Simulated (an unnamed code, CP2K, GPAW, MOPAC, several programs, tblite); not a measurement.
## MgSnP2 (ordering on wurtzite) from semi-empirical methods to plane-wave DFT

MgSnP2 as one 4-atom ordering (P3m1) on the wurtzite lattice, relaxed with r2SCAN in the unnamed code, was computed with several methods. It is trigonal, P3m1 (No. 156); a = 4.135 Å, c = 6.794 Å in the conventional setting, 25.15 Å³ an atom. Mg is surrounded by 4 P at 2.47–2.66 Å; Sn is surrounded by 4 P at 2.43–2.62 Å; P is surrounded by 3 Sn at 2.62 Å and 1 Mg at 2.66 Å; P is surrounded by 1 Sn at 2.43 Å and 3 Mg at 2.47 Å. Simulation only: spin-unpolarised, and no claim that this is the phase found in nature.

```xyz
4
Lattice="4.1350 0.0000 0.0000 -2.0675 3.5810 0.0000 0.0000 0.0000 6.7945" Properties=species:S:1:pos:R:3 pbc="T T T"
Mg    0.0000    2.3873   -0.1668
Sn    2.0675    1.1937    3.5690
P     0.0000    2.3873    2.4900
P     2.0675    1.1937    5.9981
```

Gaps and times are for a single point on this cell; volume and bulk modulus come from each method's own relaxation or energy curve at fixed shape, which is too stiff where a cell has free coordinates or axes. Times are rough, from shared hosts (Arm Neoverse V1), and each method has its own mesh and cell size. A double dagger marks a value from a curve with shape and coordinates held. PM6 (MOPAC), PM7 (MOPAC), GFN1-xTB (tblite) treat a cluster of cells at its zone centre, which samples few k points: where these miss a band edge, the gap comes out too large for that reason alone. Gaps from k meshes are read at a limited set of points (mesh, symmetry points, PBE's band edges), so each method's own least gap may be somewhat smaller. xTB and the PM methods were fitted mostly to molecules, and can miss a solid's gap by electronvolts. Minimal bases can be far off for gaps. d marks a direct gap, i an indirect one (no mark: not told apart), a dash a value that wasn't computed or didn't pass its checks.

```
                              method              kind      gap (eV)  own volume (Å³/atom)  bulk modulus (GPa)  atoms computed  processor time
light PBE (260 eV and a coarse mesh)  light plane-wave  overlap 0.01                     –                   –               4           3.4 s
                   GFN1-xTB (tblite)     tight binding             0                24.49‡                 61‡              72
                         PM7 (MOPAC)    semi-empirical          6.05                     –                   –              72
                         PM6 (MOPAC)    semi-empirical          4.08                     –                   –              72
                                 PBE         semilocal  overlap 0.01                 25.73                 55‡               4            18 s
                      PBE/SZV (CP2K)       small basis  overlap 0.01                     –                   –               4
              PBE/single zeta (GPAW)       small basis  overlap 0.01                     –                   –               4
                     PBE/DZVP (CP2K)       small basis  overlap 0.01                     –                   –               4
                              r2SCAN         semilocal             0                 25.15                 61‡               4            46 s
```

Volumes against r2SCAN's: PBE +2.3 %.

Runs without a result: GFN2-xTB (tblite) (single point).

With PBE and r2SCAN the bands overlap or touch, or nearly. Semilocal functionals can close a real gap, so this doesn't show a metal; small gaps of other methods may in turn close between the points read or with spin-orbit coupling, and the solid may be a semimetal.

Spin-orbit coupling is left out, which matters wherever the heavy atoms make up the band edges.
